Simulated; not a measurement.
# NbH3NO2F: two torsions

Aim: map the energy of FH3NNbO2, SMILES [NH2][Nb](=[O])([OH])[F] over two coordinates, and find its wells, ridges and stiffness.

Method: RHF/def2-SVP; program: unnamed code.

**1. The system as given**

SMILES `[NH2][Nb](=[O])([OH])[F]`, 8 atoms, charge 0, spin multiplicity 1.

Atoms are counted from 1 here; the program's logs count them from 0.

Bond lengths: N1–Nb2 1.974 Å, N1–H6 1.025 Å, N1–H7 1.027 Å, Nb2–O3 1.715 Å, Nb2–O4 1.912 Å, Nb2–F5 1.897 Å, O4–H8 0.973 Å. Angles: Nb2–N1–H6 125.7°, Nb2–N1–H7 124.3°, H6–N1–H7 109.8°, N1–Nb2–O3 104.8°, N1–Nb2–O4 109.3°, N1–Nb2–F5 110.7°, O3–Nb2–O4 111.6°, O3–Nb2–F5 111.1°, O4–Nb2–F5 109.3°, Nb2–O4–H8 130.4°.

Coordinates:

```xyz
8
FH3NNbO2
N    -0.4779    1.3623    0.2633
Nb    0.5410   -0.3153    0.0521
O     0.7117   -0.9266    1.6451
O    -0.4435   -1.5178   -1.0614
F     2.2333    0.0231   -0.7354
H    -0.7770    1.7731    1.1534
H    -0.8424    1.9203   -0.5176
H    -0.8530   -2.3763   -0.8554
```

This geometry comes from a loose relaxation at PBE in a small basis, which is not shown.

**3. Plan of the scan**

First coordinate, dihedral N1–Nb2–O4–H8: 18 values from −180 to 160 °, periodic. Second coordinate, dihedral H6–N1–Nb2–O4: 18 values from −180 to 160 °, periodic.

Nothing else is relaxed (all other coordinates rigid). Energies count from the relaxed molecule at the same level. Points are written as (first, second).

(The set-up runs are not shown.)

**4. Grid point (−60°, −120°)**

Input file input.yaml:

```yaml
crystal:
  periodic: [false, false, false]
  atoms:
    - { symbol: "N", position_ang: [-0.482733, 1.357958, 0.264309] }
    - { symbol: Nb, position_ang: [0.52884, -0.31594, 0.091393] }
    - { symbol: O, position_ang: [-0.463388, -1.360054, -0.741646] }
    - { symbol: O, position_ang: [2.14809, -0.007191, -0.82239] }
    - { symbol: F, position_ang: [0.938821, -1.002299, 1.79653] }
    - { symbol: H, position_ang: [-0.754259, 1.781928, 1.13368] }
    - { symbol: H, position_ang: [-0.835944, 1.898753, -0.506736] }
    - { symbol: H, position_ang: [2.52378, 0.29676, -1.632671] }
basis:
  gaussian: { orbitals: def2-SVP }
hamiltonian:
  xc: hf
output:
  forces: true
```

The run is started by

```
$ dft run input.yaml --threads 1 --pin off --max-ram 2560MiB --backend cpu --events-out ev --progress --plain --runs-dir out
```

Further runs follow: all other points of the grid.

Before running it: what results should come out? Wanted: lowest point; highest computed point; largest force on an atom.

The runs gave:

| quantity | value |
| --- | --- |
| lowest point | (−120°, 120°), 0.07 kcal/mol |
| highest computed point | (0°, 20°), 12.7 kcal/mol above the lowest |
| largest force on an atom (eV/Å) | 0.06 at (−120°, 120°) to 0.77 at (−60°, 60°); 0.06 at the lowest point |
| time for the whole task | 13 min on 1 thread, shared host |

The lowest computed point is at (−120°, 120°), 0.07 kcal/mol from the relaxed molecule at the same level; the map holds 2 wells of about this depth. No other kind of well shows on this grid. The highest computed point, (0°, 20°), lies 12.7 kcal/mol above the lowest. On the interpolated surface the easiest way out of the lowest well to its copy in the next cell or period passes a barrier of about 3.3 kcal/mol. Round the minimum the two coordinates are nearly uncoupled.

Hardware used for the timed run behind this: one thread of Arm Neoverse V2. The machine was shared, and the program was a development build.
